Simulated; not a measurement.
# Ti3Sn: response properties

Program: an electronic-structure code. Level of theory: DFT PBE, scalar-relativistic, plane waves, PAW. These are calculated values, not measurements.

**1. The starting structure**

The structure is hexagonal, space group P6_3/mmc (No. 194). Conventional cell: a = 5.912 Å, b = 5.912 Å, c = 4.756 Å, α = 90.00°, β = 90.00°, γ = 120.00°. Ti (site symmetry mm2) has 8 Ti at 2.91 to 3.00 Å and 4 Sn at 2.94 to 2.96 Å as nearest neighbours. Around Sn (site symmetry -6m2) lie 12 Ti at 2.94 to 2.96 Å.

As a file:

```
CELL_PARAMETERS angstrom
5.91218 0.00000 0.00000
-2.95609 5.12010 0.00000
0.00000 0.00000 4.75622
ATOMIC_POSITIONS crystal
Ti 0.16425 0.32850 0.75000
Ti 0.67150 0.83575 0.75000
Ti 0.16425 0.83575 0.75000
Ti 0.83575 0.67150 0.25000
Ti 0.32850 0.16425 0.25000
Ti 0.83575 0.16425 0.25000
Sn 0.66667 0.33333 0.75000
Sn 0.33333 0.66667 0.25000
```

Source of the structure: the Materials Project (structure only). Such an entry need not be the stable form.

(A quick probe on a coarse mesh, which set the mesh and smearing, is not shown.)

**3. Relaxing cell and atoms**

File input.yaml:

```yaml
crystal:
  lattice:
    - [5.912182085, 0.0, 0.0]
    - [-2.9560910425, 5.1200998774, 0.0]
    - [0.0, 0.0, 4.756222]
  atoms:
    - { symbol: Ti, position: [0.164251, 0.328502, 0.75] }
    - { symbol: Ti, position: [0.671498, 0.835749, 0.75] }
    - { symbol: Ti, position: [0.164251, 0.835749, 0.75] }
    - { symbol: Ti, position: [0.835749, 0.671498, 0.25] }
    - { symbol: Ti, position: [0.328502, 0.164251, 0.25] }
    - { symbol: Ti, position: [0.835749, 0.164251, 0.25] }
    - { symbol: Sn, position: [0.66666667, 0.33333333, 0.75] }
    - { symbol: Sn, position: [0.33333333, 0.66666667, 0.25] }
basis:
  ecutwfc: 420
kpoints:
  mp_grid: { grid: [3, 3, 4] }
hamiltonian:
  xc: pbe
scf:
  occupations: { method: gaussian, width: 0.1 }
output:
  forces: true
  stress: true
  eigenvalues: true
  write_density: true
  write_potential: true
  elf: true
  volumetric_format: npy
relax:
  adjacent_minimum: "off"
  f_tol: 0.005
  max_steps: 80
  cell: { stress_tol: 0.05 }
```

Launch:

```console
> dft run input.yaml --threads 1 --pin off --max-ram 2560MiB --backend cpu --events-out ev --progress --plain --runs-dir out
```

What time and memory should one allow on 1 thread of Arm Neoverse N1, shared host?

About 56 s, with a peak of 0.44 GiB.
